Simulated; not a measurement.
# Al3InN4: a trial structure relaxed, part 2 of 2

The task: take a trial cell of Al3InN4 to zero force and stress.

DFT PBE, scalar-relativistic, plane waves, PAW.

## 4. A loose first relaxation

Input file input.yaml:

```yaml
crystal:
  lattice:
    - [3.42366923, -4.84179946, 0.0]
    - [3.42366923, 4.84179946, 0.0]
    - [0.0, 0.0, 3.42366923]
  atoms:
    - { symbol: Al, position: [0.0, 0.5, 0.0] }
    - { symbol: Al, position: [0.0, 0.0, 0.5] }
    - { symbol: Al, position: [0.5, 0.0, 0.0] }
    - { symbol: In, position: [0.5, 0.5, 0.5] }
    - { symbol: "N", position: [0.25, 0.25, 0.0] }
    - { symbol: "N", position: [0.25, 0.75, 0.5] }
    - { symbol: "N", position: [0.75, 0.25, 0.5] }
    - { symbol: "N", position: [0.75, 0.75, 0.0] }
basis:
  ecutwfc: 420
kpoints:
  mp_grid: { grid: [4, 4, 6] }
hamiltonian:
  xc: pbe
scf:
  occupations: { method: gaussian, width: 0.1 }
  lower_state_search: "off"
output:
  forces: true
  stress: true
  eigenvalues: true
relax:
  adjacent_minimum: "off"
  f_tol: 0.04
  max_steps: 70
  cell: { stress_tol: 0.4 }
```

Started as:

```console
$ dft run input.yaml --threads 1 --pin off --max-ram 2560MiB --backend cpu --events-out ev --progress --plain --runs-dir out
```

Output:

```text
Warning: RAYON_NUM_THREADS=1 ignored (pool sized by the plan → 1); use --threads N
Engine: dft, aarch64-unknown-linux-gnu
Pseudopotentials: kind: paw
Pseudopotential: Al, paw, valence charge 3, recommended cutoff 420 eV (normal), Al.paw
Pseudopotential: In, paw, valence charge 13, recommended cutoff 420 eV (normal), In.paw
Pseudopotential: N, paw, valence charge 5, recommended cutoff 420 eV (normal), N.paw
Functional definition: PBE
  parameter kappa = 0.804
  parameter beta = 0.06672455060314922
  exchange = pbe_x(kappa = kappa, mu = beta*pi^2/3)
  correlation = pbe_c(beta = beta)
Crystal: 8 atoms, lattice volume = 113.506 Å³
Basis set: ecut = 420 eV, 2229 PW (Γ), exchange–correlation on 80×80×48 points (8 copies of the dense FFT grid, shifted against one another)
Bands: 29, of which v1, the nominal top of the filled ones, is band 21 counted from 1 (20 counted from 0)
Symmetry: 8 space group operations
Space group: Cmmm (ITA 65), of the structure as read, at distance tolerance 4.8e-5 Å
k-points: 28 of 96
Non-local potential: Al, projectors of the file, l = 0: 2, l = 1: 2, l = 2: 1
Non-local potential: In, projectors of the file, l = 0: 2, l = 1: 2, l = 2: 2, l = 3: 2
Non-local potential: N, projectors of the file, l = 0: 2, l = 1: 2, l = 2: 1
PAW form: soft (Blöchl's): semilocal exchange-correlation on the pseudo side does not see the compensation charge
PAW one-centre angular grid: Al, 110 points (default); XC on 64 Gauss nodes
PAW one-centre angular grid: In, 590 points (default); XC on 64 Gauss nodes
PAW one-centre angular grid: N, 110 points (default); XC on 64 Gauss nodes
Initial density: superposition of atomic densities (neutral atoms: chi_scale 0, normalization atom), corrected by the library's trained network
Initial wavefunctions: pseudopotential atomic-orbital guess
Functional: x = pbe(κ = 0.804, μ = 0.2195149727645171), c = pbe(β = 0.06672455060314922)
SCF iter   1: F=—  HF=-8745.420676 eV  |F-HF|=—  |Δ(HF+E_count)|=         —  Δρ=1.67e-3  dr2=2.30e-3  ethr=1.77e-3  ⟨swp⟩=7.2  Hψ=3801  notcnv=0
preconditioner: auto → Resta (q_TF=auto, 2.312 Å⁻¹)  ε∞=4.8  [insulator: Δε(μ)=0.405 eV  Ē_g=11.634 eV  σ=0.100 eV  W_gap=0.84  n_scr=30 (ndim 8)  ℏωp=22.6 eV  f_vac=0.000  D(μ)=0.61/eV (n_scr^D=0)  ε∞_Penn≈4.8]
SCF iter   2: F=—  HF=-8745.420741 eV  |F-HF|=—  |Δ(HF+E_count)|=   6.53e-5  Δρ=8.56e-4  dr2=6.68e-4  ethr=5.48e-6  ⟨swp⟩=2.7  Hψ=1605  notcnv=0
SCF iter   3: F=—  HF=-8745.420846 eV  |F-HF|=—  |Δ(HF+E_count)|=   1.05e-4  Δρ=1.75e-4  dr2=3.46e-5  ethr=1.59e-6  ⟨swp⟩=2.0  Hψ=1050  notcnv=0
SCF iter   4: F=—  HF=-8745.420994 eV  |F-HF|=—  |Δ(HF+E_count)|=   1.48e-4  Δρ=5.44e-5  dr2=4.48e-6  ethr=8.25e-8  ⟨swp⟩=2.0  Hψ=1107  notcnv=0
SCF iter   5: F=—  HF=-8745.420994 eV  |F-HF|=—  |Δ(HF+E_count)|=   4.86e-8  Δρ=1.18e-5  dr2=1.59e-7  ethr=1.07e-8  ⟨swp⟩=2.2  Hψ=1054  notcnv=0
SCF iter   6: F=-8745.420994 eV  HF=-8745.420994 eV  |F-HF|=3.78e-9  |Δ(HF+E_count)|=   1.63e-8  Δρ=2.31e-6  dr2=6.84e-9  ethr=2.38e-10  ⟨swp⟩=10.8  Hψ=3343  notcnv=0
SCF 1 converged in 6 iterations: F = -8745.420994 eV  dr2 = 6.84e-9
relax step   1: F+E_penalty+E_count = -8745.42099411 eV  Δ(F+E_penalty+E_count) = +0.000e0 eV  max|allowed force component| = 1.180e0 eV/Å  Δτ_max = 0.0000 Å  P = -35.468 GPa  Ω = 113.506 Å³  (6 SCF iters, dr2 threshold 1.00e-7 eV, accepted)
Crystal: 8 atoms, lattice volume = 97.694 Å³
Basis set: ecut = 420 eV, 1951 PW (Γ), exchange–correlation on 80×80×48 points (8 copies of the dense FFT grid, shifted against one another)
Initial density: handed on by an earlier stage of this run
Initial wavefunctions: those handed on with the density
iter 1 solved again at ethr=1.13e-3 eV; its pass at ethr=3.10e-3 eV (dr2=4.75e-1 eV) is discarded
SCF iter   1: F=—  HF=-8749.081659 eV  |F-HF|=—  |Δ(HF+E_count)|=         —  Δρ=1.97e-2  dr2=4.73e-1  ethr=1.13e-3  ⟨swp⟩=1.0  Hψ=4409  notcnv=0
preconditioner: auto → Resta (q_TF=auto, 2.370 Å⁻¹)  ε∞=4.6  [insulator: Δε(μ)=1.095 eV  Ē_g=12.863 eV  σ=0.100 eV  W_gap=1.00  n_scr=30 (ndim 8)  ℏωp=24.3 eV  f_vac=0.000  D(μ)=0.00/eV (n_scr^D=0)  ε∞_Penn≈4.6]
SCF iter   2: F=—  HF=-8748.977457 eV  |F-HF|=—  |Δ(HF+E_count)|=   1.04e-1  Δρ=7.34e-3  dr2=7.39e-2  ethr=1.13e-3  ⟨swp⟩=2.8  Hψ=1334  notcnv=0
SCF iter   3: F=—  HF=-8748.961046 eV  |F-HF|=—  |Δ(HF+E_count)|=   1.64e-2  Δρ=1.90e-3  dr2=2.91e-3  ethr=1.76e-4  ⟨swp⟩=2.0  Hψ=1087  notcnv=0
SCF iter   4: F=—  HF=-8748.960905 eV  |F-HF|=—  |Δ(HF+E_count)|=   1.42e-4  Δρ=1.66e-4  dr2=1.86e-5  ethr=6.92e-6  ⟨swp⟩=2.5  Hψ=1225  notcnv=0  defer=1
SCF iter   5: F=—  HF=-8748.960856 eV  |F-HF|=—  |Δ(HF+E_count)|=   4.84e-5  Δρ=3.47e-5  dr2=9.87e-7  ethr=4.42e-8  ⟨swp⟩=2.0  Hψ=1298  notcnv=0  defer=1
SCF iter   6: F=-8748.960857 eV  HF=-8748.960857 eV  |F-HF|=1.88e-9  |Δ(HF+E_count)|=   7.61e-8  Δρ=8.65e-6  dr2=6.37e-8  ethr=1.90e-9  ⟨swp⟩=7.3  Hψ=3733  notcnv=0
SCF 2 converged in 6 iterations: F = -8748.960857 eV  dr2 = 6.37e-8
relax step   2: F+E_penalty+E_count = -8748.96085651 eV  Δ(F+E_penalty+E_count) = -3.540e0 eV  max|allowed force component| = 1.165e0 eV/Å  Δτ_max = 0.0528 Å  P = -30.355 GPa  Ω = 97.694 Å³  energy of the carried Pulay correction = +3.568e-2 eV  (6 SCF iters, dr2 threshold 8.00e-7 eV, accepted)
Crystal: 8 atoms, lattice volume = 83.488 Å³
Basis set: ecut = 420 eV, 1643 PW (Γ), exchange–correlation on 80×80×48 points (8 copies of the dense FFT grid, shifted against one another)
iter 1 solved again at ethr=1.42e-3 eV; its pass at ethr=3.10e-3 eV (dr2=5.95e-1 eV) is discarded
SCF iter   1: F=—  HF=-8751.437995 eV  |F-HF|=—  |Δ(HF+E_count)|=         —  Δρ=2.42e-2  dr2=5.92e-1  ethr=1.42e-3  ⟨swp⟩=1.0  Hψ=4614  notcnv=0
preconditioner: auto → Resta (q_TF=auto, 2.433 Å⁻¹)  ε∞=4.5  [insulator: Δε(μ)=2.547 eV  Ē_g=14.155 eV  σ=0.100 eV  W_gap=1.00  n_scr=22 (ndim 8)  ℏωp=26.3 eV  f_vac=0.000  D(μ)=0.00/eV (n_scr^D=0)  ε∞_Penn≈4.5]
SCF iter   2: F=—  HF=-8751.275164 eV  |F-HF|=—  |Δ(HF+E_count)|=   1.63e-1  Δρ=6.22e-3  dr2=2.44e-2  ethr=1.41e-3  ⟨swp⟩=2.1  Hψ=1389  notcnv=0
SCF iter   3: F=—  HF=-8751.269862 eV  |F-HF|=—  |Δ(HF+E_count)|=   5.30e-3  Δρ=3.12e-3  dr2=5.76e-3  ethr=5.81e-5  ⟨swp⟩=1.7  Hψ=1236  notcnv=0
SCF iter   4: F=—  HF=-8751.269807 eV  |F-HF|=—  |Δ(HF+E_count)|=   5.59e-5  Δρ=5.95e-4  dr2=2.00e-4  ethr=1.37e-5  ⟨swp⟩=2.2  Hψ=1339  notcnv=0
SCF iter   5: F=—  HF=-8751.269824 eV  |F-HF|=—  |Δ(HF+E_count)|=   1.74e-5  Δρ=3.27e-4  dr2=9.16e-5  ethr=4.76e-7  ⟨swp⟩=2.0  Hψ=1139  notcnv=0
SCF iter   6: F=—  HF=-8751.269810 eV  |F-HF|=—  |Δ(HF+E_count)|=   1.44e-5  Δρ=5.87e-5  dr2=1.87e-6  ethr=2.18e-7  ⟨swp⟩=2.1  Hψ=1064  notcnv=0
SCF iter   7: F=-8751.269811 eV  HF=-8751.269811 eV  |F-HF|=5.74e-8  |Δ(HF+E_count)|=   1.12e-6  Δρ=1.33e-5  dr2=1.09e-7  ethr=1.90e-9  ⟨swp⟩=7.2  Hψ=3567  notcnv=0
SCF 3 converged in 7 iterations: F = -8751.269811 eV  dr2 = 1.09e-7
relax step   3: F+E_penalty+E_count = -8751.26981076 eV  Δ(F+E_penalty+E_count) = -2.309e0 eV  max|allowed force component| = 4.617e-1 eV/Å  Δτ_max = 0.0731 Å  P = -14.087 GPa  Ω = 83.488 Å³  energy of the carried Pulay correction = +7.264e-2 eV  (7 SCF iters, dr2 threshold 8.00e-7 eV, accepted)
[... 11 lines left out ...]
relax step   4: F+E_penalty+E_count = -8751.50435962 eV  Δ(F+E_penalty+E_count) = -2.345e-1 eV  max|allowed force component| = 3.728e-1 eV/Å  Δτ_max = 0.0191 Å  P = +9.340 GPa  Ω = 74.457 Å³  energy of the carried Pulay correction = +9.905e-2 eV  (6 SCF iters, dr2 threshold 8.00e-7 eV, accepted)
[... 11 lines left out ...]
relax step   5: F+E_penalty+E_count = -8751.58166990 eV  Δ(F+E_penalty+E_count) = -7.731e-2 eV  max|allowed force component| = 4.413e-1 eV/Å  Δτ_max = 0.0314 Å  P = +0.228 GPa  Ω = 77.280 Å³  energy of the carried Pulay correction = +9.053e-2 eV  (6 SCF iters, dr2 threshold 8.00e-7 eV, accepted)
[... 10 lines left out ...]
relax step   6: F+E_penalty+E_count = -8751.59249762 eV  Δ(F+E_penalty+E_count) = -1.083e-2 eV  max|allowed force component| = 1.538e-2 eV/Å  Δτ_max = 0.0199 Å  P = -0.006 GPa  Ω = 77.379 Å³  energy of the carried Pulay correction = +9.023e-2 eV  (5 SCF iters, dr2 threshold 8.00e-7 eV, accepted)
[... 10 lines left out ...]
relax step   7: F+E_penalty+E_count = -8751.56928425 eV  Δ(F+E_penalty+E_count) = +2.321e-2 eV  max|allowed force component| = 1.068e-2 eV/Å  Δτ_max = 0.0000 Å  P = -0.458 GPa  Ω = 77.379 Å³  stress off target by 5.07e-1 GPa  SCF on the basis re-selected at this cell (its energy is not comparable with the rows above)  (5 SCF iters)
[... 9 lines left out ...]
relax step   8: F+E_penalty+E_count = -8751.57005534 eV  Δ(F+E_penalty+E_count) = -7.711e-4 eV  max|allowed force component| = 2.548e-3 eV/Å  Δτ_max = 0.0006 Å  P = +0.011 GPa  Ω = 77.219 Å³  energy of the carried Pulay correction = +5.418e-4 eV  (4 SCF iters, dr2 threshold 6.43e-7 eV, accepted)
iter 1 solved again at ethr=4.00e-8 eV; its pass at ethr=3.10e-3 eV (dr2=1.68e-5 eV) is discarded
SCF iter   1: F=—  HF=-8751.569665 eV  |F-HF|=—  |Δ(HF+E_count)|=         —  Δρ=1.47e-5  dr2=7.62e-8  ethr=4.00e-8  ⟨swp⟩=3.2  Hψ=6298  notcnv=0
preconditioner: auto → Resta (q_TF=auto, 2.465 Å⁻¹)  ε∞=4.5  [insulator: Δε(μ)=2.915 eV  Ē_g=14.734 eV  σ=0.100 eV  W_gap=1.00  n_scr=22 (ndim 8)  ℏωp=27.4 eV  f_vac=0.000  D(μ)=0.00/eV (n_scr^D=0)  ε∞_Penn≈4.5]
SCF iter   2: F=—  HF=-8751.569670 eV  |F-HF|=—  |Δ(HF+E_count)|=   5.28e-6  Δρ=6.14e-6  dr2=1.37e-8  ethr=1.82e-10  ⟨swp⟩=2.0  Hψ=1400  notcnv=0
SCF iter   3: F=-8751.569670 eV  HF=-8751.569670 eV  |F-HF|=3.89e-9  |Δ(HF+E_count)|=   8.82e-9  Δρ=3.32e-6  dr2=3.59e-9  ethr=1.22e-11  ⟨swp⟩=6.8  Hψ=3110  notcnv=0
SCF 9 converged in 3 iterations: F = -8751.569670 eV  dr2 = 3.59e-9
relax step   9: F+E_penalty+E_count = -8751.56966981 eV  Δ(F+E_penalty+E_count) = +3.855e-4 eV  max|allowed force component| = 2.531e-3 eV/Å  Δτ_max = 0.0000 Å  P = +0.003 GPa  Ω = 77.219 Å³  stress off target by 4.37e-2 GPa  SCF on the basis re-selected at this cell (its energy is not comparable with the rows above)  (3 SCF iters)
basis re-selected at this cell: Δ(F+E_penalty+E_count) = +3.855e-4 eV, ΔP = -0.009 GPa vs the last step (what re-selecting the basis moved, of the pressure what is left beyond the Pulay correction that the steps carried, after the strain that the cell walked since its last selection, with what the two solves' SCF thresholds leave and, on support functions, any second-order correction that the steps lacked; it is no measure of the basis error at this ecutwfc). This SCF's stress stands 4.37e-2 GPa from its target on what of the cell is left free (relax.cell.stress_tol is 4.00e-1 GPa) and its largest allowed force component is 2.53e-3 eV/Å (relax.f_tol is 4.00e-2 eV/Å): within both
SCF converged after 3 iterations
Free energy (F): -8751.569670 eV
Harris-Foulkes:  -8751.569670 eV  (|F-HF|=3.89e-9)
Internal energy: -8751.569670 eV  (E = F + TS)
E sigma→0 (E₀):  -8751.569670 eV
Fermi energy:    12.839536 eV
--- Per-component energies (eV) ---
  E_band       = 154.207359
  E_kinetic    = 855.391542
  E_local      = -1844.935421  (includes V_loc(G=0)·N_el)
  E_nonlocal   = 578.678153
  E_hartree    = 732.134239
  E_xc         = -581.633536
  E_vxc        = -501.625561  (∫ρ·V_xc dr)
  E_paw        = -6070.368140  (= ΣΔE_a)
  E_vpaw       = -397.569616  (= ΣTr[D̂ρ^β])
  E_aug_tail   = 0.000397  (compensation charges beyond the density's cutoff)
  E_ewald      = -2420.836904
  E_smearing   = -0.000000  (= −TS)
  E_closure    = 0.000000  (closes the sum)
  Σ components = -8751.569670   (vs F -8751.569670, Δ=0.00e0)
--- Forces (eV/Å), atoms counted from 1 ---
  atom   1  Al    -0.00000000     0.00000000    -0.00000000
  atom   2  Al     0.00000000     0.00000000     0.00000000
  atom   3  Al     0.00000000     0.00000000     0.00000000
  atom   4  In    -0.00000000     0.00000000     0.00000000
  atom   5  N     -0.00154673    -0.00000000    -0.00000000
  atom   6  N     -0.00000000     0.00253081    -0.00000000
  atom   7  N      0.00000000    -0.00253081     0.00000000
  atom   8  N      0.00154673     0.00000000     0.00000000
  max |Σ_I F_I| component: 8.67e-19 eV/Å
--- Stress (GPa, compression-positive) ---
        0.043660       0.000000       0.000000
        0.000000      -0.003248      -0.000000
        0.000000      -0.000000      -0.032614
  P = ⅓ Tr σ = 0.0026 GPa (0.026 kbar)
--- Band table (eV; the first three rows and the last of 28) ---
  k-point 0: bands = ["-5.2206", "-3.4645", "-2.4282", "-2.3835", "-2.3808", "-2.1502", "-1.9973", "-1.8836", "-0.1000", "3.6239", "4.1517", "4.7642", "8.7451", "8.7731", "10.4613", "10.4770", "10.9947", "11.0466", "11.1465", "11.1586", "11.1706", "14.2950", "14.5944", "16.0933", "16.3528", "17.4611", "20.8656", "21.0945", "21.3176"]
  k-point 1: bands = ["-4.8879", "-3.3281", "-2.9996", "-2.2737", "-2.2315", "-2.1159", "-1.9477", "-1.1901", "-0.2017", "3.9748", "4.4820", "5.1575", "7.3792", "9.0526", "9.1113", "9.4779", "9.6485", "10.0644", "10.6646", "10.8241", "11.3229", "15.2420", "15.7562", "17.3924", "17.4802", "18.5919", "19.0979", "20.1776", "21.6350"]
  k-point 2: bands = ["-4.0114", "-3.5149", "-3.0252", "-2.2232", "-2.0481", "-1.9497", "-1.7531", "-0.6673", "-0.1646", "5.0198", "5.4337", "5.8494", "6.1840", "7.2737", "7.2897", "7.4820", "8.8539", "9.2742", "9.6409", "9.8020", "11.3794", "16.5419", "17.1662", "17.9158", "18.2226", "19.1363", "19.4177", "20.6058", "20.8058"]
  k-point 27: bands = ["-3.7448", "-2.9821", "-2.4476", "-2.4008", "-2.3315", "-1.9812", "-1.8349", "-0.5935", "0.3089", "3.8273", "4.1341", "4.7647", "4.7670", "8.7228", "8.7579", "8.7606", "8.7824", "10.3643", "10.4355", "11.1795", "11.3112", "14.3445", "14.3498", "15.9042", "16.2157", "17.3920", "17.6824", "20.6641", "20.8335"]
--- Relaxed structure (7 steps of the walk, 7 accepted, 2 SCFs on fresh bases) ---
  F+E_penalty+E_count = -8751.56966981 eV   max|allowed force component| = 2.531e-3 eV/Å   (the final SCF, on the basis selected at the relaxed cell)
  cell:  # Å, volume = 77.2187 Å³
    - [3.0178231158855295, -4.258694873053476, 0.0]
    - [3.0178231158855295, 4.258694873053476, 0.0]
    - [0.0, 0.0, 3.0041548790993775]
  atoms:
    - { symbol: Al, position: [-2.7755575615628914e-17, 0.5, 0.0] }
    - { symbol: Al, position: [-5.591544757438606e-19, -2.008737393548307e-19, 0.5] }
    - { symbol: Al, position: [0.5, -2.7755575615628914e-17, 0.0] }
    - { symbol: In, position: [0.49999999999999994, 0.49999999999999994, 0.5] }
    - { symbol: N, position: [0.2272442442130094, 0.2272442442130094, 0.0] }
    - { symbol: N, position: [0.2392179838581035, 0.7607820161418963, 0.5] }
    - { symbol: N, position: [0.7607820161418963, 0.2392179838581035, 0.5] }
    - { symbol: N, position: [0.7727557557869905, 0.7727557557869905, 0.0] }
```

Wall time 91 s (1 thread of Arm Neoverse N1, shared host); peak memory 0.41 GiB.

The steps of the relaxation:

| step | energy from step 1 (eV/cell) | largest force component (eV/Å) | pressure (GPa) | volume (Å³) |
| --- | --- | --- | --- | --- |
| 1 | 0.0000 | 1.1801 | -35.47 | 113.51 |
| 2 | -3.5399 | 1.1646 | -30.35 | 97.69 |
| 3 | -5.8488 | 0.4617 | -14.09 | 83.49 |
| 4 | -6.0834 | 0.3728 | 9.34 | 74.46 |
| 5 | -6.1607 | 0.4413 | 0.23 | 77.28 |
| 6 | -6.1715 | 0.0154 | -0.01 | 77.38 |
| 7 | -6.1483 | 0.0107 | -0.46 | 77.38 |
| 8 | -6.1491 | 0.0025 | 0.01 | 77.22 |
| 9 | -6.1487 | 0.0025 | 0.00 | 77.22 |

Step 1 is the start. Steps 7, 9 each repeat the geometry before them on a plane-wave basis chosen anew, so the energy can jump there without any move.

Lengths and angles in the start's conventional setting:

|  | before | after | change |
| --- | --- | --- | --- |
| a (Å) | 6.847 | 6.036 | -11.9 % |
| b (Å) | 9.684 | 8.517 | -12.0 % |
| c (Å) | 3.424 | 3.004 | -12.3 % |
| volume (Å³/atom) | 14.19 | 9.65 | -32.0 % |
| shortest distance (Å) | 2.421 | 2.034 | -16.0 % |
| space group (0.01 Å) | Cmmm | Cmmm | same |

The run keeps the 8 symmetry operations of the start, so it could not have lowered the symmetry.

## 5. Relaxation on the finer mesh

The end of the coarse run is made exact in the group found at a tolerance of 0.06 Å and reduced to its primitive cell.

Input file input.yaml:

```yaml
crystal:
  lattice:
    - [3.0178231159, -4.2586948731, 0.0]
    - [3.0178231159, 4.2586948731, 0.0]
    - [0.0, 0.0, 3.0041548791]
  atoms:
    - { symbol: Al, position: [0.0, 0.5, 0.0] }
    - { symbol: Al, position: [0.0, 0.0, 0.5] }
    - { symbol: Al, position: [0.5, 0.0, 0.0] }
    - { symbol: In, position: [0.5, 0.5, 0.5] }
    - { symbol: "N", position: [0.2272442442, 0.2272442442, 0.0] }
    - { symbol: "N", position: [0.2392179839, 0.7607820161, 0.5] }
    - { symbol: "N", position: [0.7607820161, 0.2392179839, 0.5] }
    - { symbol: "N", position: [0.7727557558, 0.7727557558, 0.0] }
basis:
  ecutwfc: 420
kpoints:
  mp_grid: { grid: [6, 6, 8] }
hamiltonian:
  xc: pbe
scf:
  occupations: { method: gaussian, width: 0.02 }
output:
  forces: true
  stress: true
  eigenvalues: true
relax:
  adjacent_minimum: "off"
  f_tol: 0.01
  max_steps: 80
  cell: { stress_tol: 0.05 }
```

Started as:

```console
$ dft run input.yaml --threads 1 --pin off --max-ram 2560MiB --backend cpu --events-out ev --progress --plain --runs-dir out
```

Output, shortened:

```text
Warning: RAYON_NUM_THREADS=1 ignored (pool sized by the plan → 1); use --threads N
[...]
[... 5 set-up lines as earlier in the session ...]
[...]
Crystal: 8 atoms, lattice volume = 77.219 Å³
Basis set: ecut = 420 eV, 1471 PW (Γ), exchange–correlation on 72×72×48 points (8 copies of the dense FFT grid, shifted against one another)
Bands: 29, of which v1, the nominal top of the filled ones, is band 21 counted from 1 (20 counted from 0)
[... 1 set-up line as earlier in the session ...]
Space group: Cmmm (ITA 65), of the structure as read, at distance tolerance 4.3e-5 Å
k-points: 65 of 288
[...]
  cell:  # Å, volume = 77.2238 Å³
    - [3.0182250395949404, -4.258908936682824, -2.5401792139891317e-21]
    - [3.0182250395949404, 4.258908936682824, -2.540179213987976e-21]
    - [-2.528674308075245e-21, 4.076084567771801e-34, 3.0038003283328716]
  atoms:
    - { symbol: Al, position: [-1.7712284708047905e-43, 0.5000000000000001, 0.0] }
    - { symbol: Al, position: [-1.88079096131566e-37, 1.1754943508222875e-37, 0.5000000000000001] }
    - { symbol: Al, position: [0.5000000000000001, -1.7712284708051914e-43, -4.70197740328915e-38] }
    - { symbol: In, position: [0.5000000000000001, 0.5000000000000001, 0.5000000000000001] }
    - { symbol: N, position: [0.22724101164417182, 0.22724101164417182, 3.605186414423692e-22] }
    - { symbol: N, position: [0.2392109736051885, 0.7607890263948115, 0.5000000000000001] }
    - { symbol: N, position: [0.7607890263948115, 0.2392109736051885, 0.5000000000000001] }
    - { symbol: N, position: [0.7727589883558282, 0.7727589883558282, -3.605186414423695e-22] }
```

It took 65 s on 1 thread of Arm Neoverse N1, shared host; peak memory 0.41 GiB.

Step by step:

```csv
step,E - E(step 1) (eV/cell),largest force component (eV/Å),pressure (GPa),volume (Å³)
1,0.0000,0.0019,0.02,77.22
2,0.0000,0.0017,0.00,77.22
3,0.0000,0.0005,0.00,77.22
4,0.0000,0.0005,0.00,77.22
```

Step 1 is the start. Step 4 repeats the geometry before it on a plane-wave basis chosen anew for that cell, so its energy need not be comparable with the rows above. Step 2 was tried and not accepted.

Lengths and angles in the start's conventional setting:

|  | before | after | change |
| --- | --- | --- | --- |
| a (Å) | 6.036 | 6.036 | 0.0 % |
| b (Å) | 8.517 | 8.518 | 0.0 % |
| c (Å) | 3.004 | 3.004 | 0.0 % |
| volume (Å³/atom) | 9.65 | 9.65 | 0.0 % |
| shortest distance (Å) | 2.034 | 2.034 | 0.0 % |
| space group (0.01 Å) | Cmmm | Cmmm | same |

The run keeps the 8 symmetry operations of the start, so it could not have lowered the symmetry.

## 6. What came out

What follows sums up all 2 parts. Changes of volume or cell count from the first structure of part 1.

```
                                                              quantity                                                                      value
                                symmetry at the end (tolerance 0.02 Å)                                                  space group Cmmm (No. 65)
                                                     conventional cell  a = 6.036 Å, b = 8.518 Å, c = 3.004 Å, α = 90.00°, β = 90.00°, γ = 90.00°
                                                                volume                                                               9.65 Å³/atom
energy over the elements (uncorrected; H, N, O, F and Cl as molecules)                                                              -0.65 eV/atom
                                                       gap on the mesh                                                                    2.92 eV
```

What this shows: The space group Cmmm (No. 65) is kept, and the volume per atom shrinks by 32.0 % from the first guess. A negative formation energy is needed for stability but isn't enough; other structures and compounds were not set against it here. No finished test with a distortion of lower symmetry is shown, so the end may be a saddle point. Other magnetic orders were not searched.
